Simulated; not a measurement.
# BaSn2: substituted relatives

Method: DFT PBE, scalar-relativistic, plane waves, PAW.

### 1 Starting point

It takes space group P-3m1 (No. 164, trigonal). The conventional cell has a = 4.761 Å, b = 4.761 Å, c = 5.571 Å, α = 90.00°, β = 90.00°, γ = 120.00°. Around Ba (site symmetry -3m) lie 6 Sn at 3.52 Å. Sn (site symmetry 3m) has 3 Sn at 2.99 Å as nearest neighbours.

As a file:

```cif
data_structure
_symmetry_space_group_name_H-M 'P-3m1'
_symmetry_Int_Tables_number 164
_cell_length_a 4.7610
_cell_length_b 4.7610
_cell_length_c 5.5709
_cell_angle_alpha 90.000
_cell_angle_beta 90.000
_cell_angle_gamma 120.000
_cell_volume 109.36
loop_
_atom_site_label
_atom_site_type_symbol
_atom_site_symmetry_multiplicity
_atom_site_Wyckoff_symbol
_atom_site_fract_x
_atom_site_fract_y
_atom_site_fract_z
_atom_site_occupancy
Ba1 Ba 1 b 0.00000 0.00000 0.50000 1
Sn1 Sn 2 d 0.66667 0.33333 0.89542 1
```

This cell was relaxed beforehand with the same method: volume 36.45 Å³/atom, gap on the mesh 0.07 eV.

### 2 Swap Sn → C

The start of BaC2: fractional positions of relaxed BaSn2, cell scaled by 0.818 to suit the new radii.

### 3 Quick check of gap, pressure and forces (BaC2)

File input.yaml:

```yaml
crystal:
  lattice:
    - [3.8954613097, 0.0, 0.0]
    - [-1.9477306549, 3.3735684537, 0.0]
    - [0.0, 0.0, 4.5581256203]
  atoms:
    - { symbol: Ba, position: [0.0, 0.0, 0.5] }
    - { symbol: C, position: [0.6666666667, 0.3333333333, 0.8954226839] }
    - { symbol: C, position: [0.3333333333, 0.6666666667, 0.1045773161] }
basis:
  ecutwfc: 420
kpoints:
  mp_grid: { grid: [6, 6, 4] }
hamiltonian:
  xc: pbe
scf:
  occupations: { method: gaussian, width: 0.1 }
output:
  forces: true
  stress: true
  eigenvalues: true
```

Q: Estimate wall time and peak memory on 1 thread of an x86-64 CPU, shared host.

About 1.1 s, with a peak of 0.35 GiB.
